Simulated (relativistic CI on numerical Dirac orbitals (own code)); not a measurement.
# S²⁺: one ion under different settings

How much do the settings matter for S²⁺? One ion, several inputs.

Program: relativistic CI on numerical Dirac orbitals (own code) version 3. Level of theory: Dirac-Coulomb-Breit CI, KLI orbitals optimised for each configuration, model QED (radiative potential, 1s self-energy scaled to tabulated hydrogen-like ionisation energies), numerical settings as typed. These are calculated values, not measurements, unless marked.

## Step 1: The system

| Quantity | Value |
| --- | --- |
| ion | S²⁺ (S III) |
| nuclear charge | 16 |
| electrons | 14 |
| isotope | A = 32 |

## Step 2: The usual input

Settings, as recorded:

```ini
atom S  Z=16  charge=2  electrons=14
nucleus A=32  rms_radius_fm=3.2611
hamiltonian dirac-coulomb  breit=on  qed=on  c_scale=1
orbitals kli  potential=per-configuration
slater_scale 1
correlation none
mixing on
grid step=0.0125 r_max=34.3
scf mixing=0.4 start=green max_iterations=150 tolerance=2e-08 node_fill=0.05
configurations
  [Ne] 3s2 3p2
end
```

On the command line:

```sh
$ python run_levels.py task.json out
```

The settings of every run stand in task.json; they run in order.

The program writes no log. Results of the run, from its result record (rounded, main fields):

```text
{
  "status": "converged",
  "levels [i, E_cm, J2, conf, term, w_term, w_jj]": [
    [0, 0, 0, "3p2", "3P", 0.9995, 0.6877],
    [1, 299.22662, 2, "3p2", "3P", 1, 1],
    [2, 847.70644, 4, "3p2", "3P", 0.9991, 0.6384],
    [3, 14188.547, 4, "3p2", "1D", 0.9991, 0.6384],
    [4, 34599.372, 0, "3p2", "1S", 0.9995, 0.6877]
  ],
  "total_energy [Ha]": -397.30515249,
  "n_levels_all": 5,
  "overlap": 2.28353e-13,
  "scf_iterations": [10],
  "orbital_energies [Ha]": {"1s": -89.5522, "2s": -9.04539, "2p1/2": -7.03742, "2p3/2": -6.99098, "3s": -1.64854, "3p1/2": -1.23448, "3p3/2": -1.23042},
  "configurations [conf, odd, states, E_av_Ha, breit_Ha, qed_Ha]": [
    ["3p2", 0, 15, -397.4164744, 0.08737, 0.05757]
  ],
  "scf_steps of the first configuration [iteration, E_Ha, residual, outer_eigenvalue_Ha]": [
    [1, -394.476443, 1.27, -1.695],
    [2, -396.8280004, 0.548, -1.375],
    [3, -397.4154111, 0.0277, -1.206],
    [4, -397.4151316, 0.0272, -1.238],
    [5, -397.4164617, 0.00107, -1.231],
    [6, -397.4164733, 0.000126, -1.23],
    [7, -397.4164741, 5.17e-05, -1.23],
    [8, -397.4164745, 4.06e-07, -1.23],
    [9, -397.4164745, 3.97e-08, -1.23],
    [10, -397.4164745, 3.12e-09, -1.23]
  ]
}
```

Run time: 0.049 s. Hardware: 1 thread, shared host.

## Step 3: Slater scale 0.6, grid step 0.02

Changes to the settings of step 2:

```diff
@@ -4,6 +4,6 @@
 orbitals kli  potential=per-configuration
-slater_scale 1
+slater_scale 0.6
 correlation none
 mixing on
-grid step=0.0125 r_max=34.3
+grid step=0.02 r_max=34.3
 scf mixing=0.4 start=green max_iterations=150 tolerance=2e-08 node_fill=0.05
```

Results of the run:

```text
{
  "status": "converged",
  "levels [i, E_cm, J2, conf, term, w_term]": [
    [0, 0, 0, "3p2", "3P", 0.9986],
    [1, 308.71772, 2, "3p2", "3P", 1],
    [2, 845.21775, 4, "3p2", "3P", 0.9975],
    [3, 8764.5526, 4, "3p2", "1D", 0.9975],
    [4, 21019.732, 0, "3p2", "1S", 0.9986]
  ],
  "total_energy [Ha]": -397.29276223,
  "n_levels_all": 5,
  "overlap": 6.09383e-12,
  "scf_iterations": [10],
  "orbital_energies [Ha]": {"1s": -89.5522, "2s": -9.04539, "2p1/2": -7.03742, "2p3/2": -6.99097, "3s": -1.64854, "3p1/2": -1.23448, "3p3/2": -1.23042},
  "configurations [conf, odd, states, E_av_Ha, breit_Ha, qed_Ha]": [
    ["3p2", 0, 15, -397.4164424, 0.08737, 0.05757]
  ],
  "scf_steps of the first configuration [iteration, E_Ha, residual, outer_eigenvalue_Ha]": [
    [1, -394.4764117, 1.27, -1.695],
    [2, -396.8279686, 0.548, -1.375],
    [3, -397.4153791, 0.0277, -1.206],
    [4, -397.4150993, 0.0272, -1.238],
    [5, -397.4164297, 0.00107, -1.231],
    [6, -397.4164412, 0.000128, -1.23],
    [7, -397.4164421, 5.19e-05, -1.23],
    [8, -397.4164424, 4.06e-07, -1.23],
    [9, -397.4164424, 5.56e-08, -1.23],
    [10, -397.4164424, 3.09e-09, -1.23]
  ]
}
```

Wall time 0.029 s (1 thread, shared host).

## Step 4: Breit term off

Settings, as recorded:

```ini
atom S  Z=16  charge=2  electrons=14
nucleus A=32  rms_radius_fm=3.2611
hamiltonian dirac-coulomb  breit=off  qed=on  c_scale=1
orbitals kli  potential=per-configuration
slater_scale 1
correlation none
mixing on
grid step=0.0125 r_max=34.3
scf mixing=0.4 start=green max_iterations=150 tolerance=2e-08 node_fill=0.05
configurations
  [Ne] 3s2 3p2
end
```

Results of the run:

```text
{
  "status": "converged",
  "levels [i, E_cm, J2, conf, term, w_term]": [
    [0, 0, 0, "3p2", "3P", 0.9994],
    [1, 313.91505, 2, "3p2", "3P", 1],
    [2, 892.05592, 4, "3p2", "3P", 0.999],
    [3, 14220.846, 4, "3p2", "1D", 0.999],
    [4, 34625.453, 0, "3p2", "1S", 0.9994]
  ],
  "total_energy [Ha]": -397.39265876,
  "n_levels_all": 5,
  "overlap": 2.28353e-13,
  "scf_iterations": [10],
  "orbital_energies [Ha]": {"1s": -89.5522, "2s": -9.04539, "2p1/2": -7.03742, "2p3/2": -6.99098, "3s": -1.64854, "3p1/2": -1.23448, "3p3/2": -1.23042},
  "configurations [conf, odd, states, E_av_Ha, breit_Ha, qed_Ha]": [
    ["3p2", 0, 15, -397.4164744, 0, 0.05757]
  ],
  "scf_steps of the first configuration [iteration, E_Ha, residual, outer_eigenvalue_Ha]": [
    [1, -394.476443, 1.27, -1.695],
    [2, -396.8280004, 0.548, -1.375],
    [3, -397.4154111, 0.0277, -1.206],
    [4, -397.4151316, 0.0272, -1.238],
    [5, -397.4164617, 0.00107, -1.231],
    [6, -397.4164733, 0.000126, -1.23],
    [7, -397.4164741, 5.17e-05, -1.23],
    [8, -397.4164745, 4.06e-07, -1.23],
    [9, -397.4164745, 3.97e-08, -1.23],
    [10, -397.4164745, 3.12e-09, -1.23]
  ]
}
```

Run time: 0.046 s. Hardware: 1 thread, shared host.

## Step 5: Start potential previous

Settings, as recorded:

```ini
atom S  Z=16  charge=2  electrons=14
nucleus A=32  rms_radius_fm=3.2611
hamiltonian dirac-coulomb  breit=on  qed=on  c_scale=1
orbitals kli  potential=per-configuration
slater_scale 1
correlation none
mixing on
grid step=0.0125 r_max=34.3
scf mixing=0.4 start=previous max_iterations=150 tolerance=2e-08 node_fill=0.05
configurations
  [Ne] 3s2 3p2
end
```

Results of the run:

```text
{
  "status": "converged",
  "levels [i, E_cm, J2, conf, term, w_term]": [
    [0, 0, 0, "3p2", "3P", 0.9995],
    [1, 299.22662, 2, "3p2", "3P", 1],
    [2, 847.70644, 4, "3p2", "3P", 0.9991],
    [3, 14188.547, 4, "3p2", "1D", 0.9991],
    [4, 34599.372, 0, "3p2", "1S", 0.9995]
  ],
  "total_energy [Ha]": -397.30515249,
  "n_levels_all": 5,
  "overlap": 2.29247e-13,
  "scf_iterations": [9],
  "orbital_energies [Ha]": {"1s": -89.5522, "2s": -9.04539, "2p1/2": -7.03742, "2p3/2": -6.99098, "3s": -1.64854, "3p1/2": -1.23448, "3p3/2": -1.23042},
  "configurations [conf, odd, states, E_av_Ha, breit_Ha, qed_Ha]": [
    ["3p2", 0, 15, -397.4164744, 0.08737, 0.05757]
  ],
  "scf_steps of the first configuration [iteration, E_Ha, residual, outer_eigenvalue_Ha]": [
    [1, -396.2939982, 1.04, -0.8519],
    [2, -397.2078411, 0.396, -1.044],
    [3, -397.4131231, 0.0306, -1.227],
    [4, -397.4161833, 0.00957, -1.237],
    [5, -397.4164509, 0.00117, -1.232],
    [6, -397.4164743, 9.96e-05, -1.23],
    [7, -397.4164742, 1.8e-05, -1.23],
    [8, -397.4164745, 6.06e-07, -1.23],
    [9, -397.4164745, 1.28e-08, -1.23]
  ]
}
```

It took 0.046 s on 1 thread, shared host.

## Step 6: Grid step 0.008, start potential thomas-fermi, speed-of-light factor 0.8

Settings, as recorded:

```ini
atom S  Z=16  charge=2  electrons=14
nucleus A=32  rms_radius_fm=3.2611
hamiltonian dirac-coulomb  breit=on  qed=on  c_scale=0.8
orbitals kli  potential=per-configuration
slater_scale 1
correlation none
mixing on
grid step=0.008 r_max=34.3
scf mixing=0.4 start=thomas-fermi max_iterations=150 tolerance=2e-08 node_fill=0.05
configurations
  [Ne] 3s2 3p2
end
```

Results of the run:

```text
{
  "status": "converged",
  "levels [i, E_cm, J2, conf, term, w_term]": [
    [0, 0, 0, "3p2", "3P", 0.9988],
    [1, 483.07635, 2, "3p2", "3P", 1],
    [2, 1331.5289, 4, "3p2", "3P", 0.9978],
    [3, 14548.062, 4, "3p2", "1D", 0.9978],
    [4, 34971.18, 0, "3p2", "1S", 0.9988]
  ],
  "total_energy [Ha]": -397.89130157,
  "n_levels_all": 5,
  "overlap": 1.36473e-14,
  "scf_iterations": [9],
  "orbital_energies [Ha]": {"1s": -89.7198, "2s": -9.07184, "2p1/2": -7.05464, "2p3/2": -6.9818, "3s": -1.65138, "3p1/2": -1.23584, "3p3/2": -1.22947},
  "configurations [conf, odd, states, E_av_Ha, breit_Ha, qed_Ha]": [
    ["3p2", 0, 15, -398.0534714, 0.1368, 0.06056]
  ],
  "scf_steps of the first configuration [iteration, E_Ha, residual, outer_eigenvalue_Ha]": [
    [1, -396.9452757, 1.03, -0.8521],
    [2, -397.8470751, 0.393, -1.044],
    [3, -398.0501275, 0.0303, -1.226],
    [4, -398.0531853, 0.00947, -1.236],
    [5, -398.0534472, 0.00118, -1.231],
    [6, -398.0534713, 0.0001, -1.229],
    [7, -398.0534711, 1.8e-05, -1.23],
    [8, -398.0534714, 6.1e-07, -1.229],
    [9, -398.0534714, 1.25e-08, -1.229]
  ]
}
```

Run time: 0.068 s. Hardware: 1 thread, shared host.

A changed speed of light describes a fictitious ion. The QED potentials keep the true α.

## Step 7: Slater scale 5

Settings, as recorded:

```ini
atom S  Z=16  charge=2  electrons=14
nucleus A=32  rms_radius_fm=3.2611
hamiltonian dirac-coulomb  breit=on  qed=on  c_scale=1
orbitals kli  potential=per-configuration
slater_scale 5
correlation none
mixing on
grid step=0.0125 r_max=34.3
scf mixing=0.4 start=green max_iterations=70 tolerance=2e-08 node_fill=0.05
configurations
  [Ne] 3s2 3p2
end
```

Results of the run:

```text
{
  "status": "converged",
  "levels [i, E_cm, J2, conf, term, w_term]": [
    [0, 0, 0, "3p2", "3P", 1],
    [1, 305.12894, 2, "3p2", "3P", 1],
    [2, 903.09861, 4, "3p2", "3P", 1],
    [3, 68599.601, 4, "3p2", "1D", 1],
    [4, 170597.38, 0, "3p2", "1S", 1]
  ],
  "total_energy [Ha]": -397.42919263,
  "n_levels_all": 5,
  "overlap": 2.28353e-13,
  "scf_iterations": [10],
  "orbital_energies [Ha]": {"1s": -89.5522, "2s": -9.04539, "2p1/2": -7.03742, "2p3/2": -6.99098, "3s": -1.64854, "3p1/2": -1.23448, "3p3/2": -1.23042},
  "configurations [conf, odd, states, E_av_Ha, breit_Ha, qed_Ha]": [
    ["3p2", 0, 15, -397.4164744, 0.08737, 0.05757]
  ],
  "scf_steps of the first configuration [iteration, E_Ha, residual, outer_eigenvalue_Ha]": [
    [1, -394.476443, 1.27, -1.695],
    [2, -396.8280004, 0.548, -1.375],
    [3, -397.4154111, 0.0277, -1.206],
    [4, -397.4151316, 0.0272, -1.238],
    [5, -397.4164617, 0.00107, -1.231],
    [6, -397.4164733, 0.000126, -1.23],
    [7, -397.4164741, 5.17e-05, -1.23],
    [8, -397.4164745, 4.06e-07, -1.23],
    [9, -397.4164745, 3.97e-08, -1.23],
    [10, -397.4164745, 3.12e-09, -1.23]
  ]
}
```

Run time: 0.04 s. Hardware: 1 thread, shared host.

A bad setting: its result is shown only for the comparison.

## Step 8: The runs side by side

| setting | total energy less usual (Ha) | largest shift of a level among the lowest eight of both runs, same label and place (cm⁻¹) | SCF iterations | time | lowest level | kind of change |
| --- | --- | --- | --- | --- | --- | --- |
| usual | 0 | 0 | 10 | 0.049 s | 3p2 3P0 | - |
| Slater scale 0.6, grid step 0.02 | 0.0124 | 13600 | 10 | 0.029 s | 3p2 3P0 | model term |
| Breit term off | -0.0875 | 44.3 | 10 | 0.046 s | 3p2 3P0 | model term |
| start potential previous | 0 | 0 | 9 | 0.046 s | 3p2 3P0 | numerical |
| grid step 0.008, start potential thomas-fermi, speed-of-light factor 0.8 | -0.586 | 484 | 9 | 0.068 s | 3p2 3P0 | unphysical constant |
| Slater scale 5 | -0.124 | 136000 | 10 | 0.04 s | 3p2 3P0 | unsound |

## Step 9: Results

| quantity | value |
| --- | --- |
| lowest level, usual settings | 3p2 3P0 |
| total energy | -397.3052 Ha |
| first excitation | 299.2 cm⁻¹ |

In words: Among the runs whose levels can be followed, they move most under «Slater scale 5» (unsound), by up to 136000 cm⁻¹. No visible change in the result comes from «start potential previous». Only the listed configurations are in the model. Near neutrality, missing correlation can shift configurations against each other by thousands of cm⁻¹.
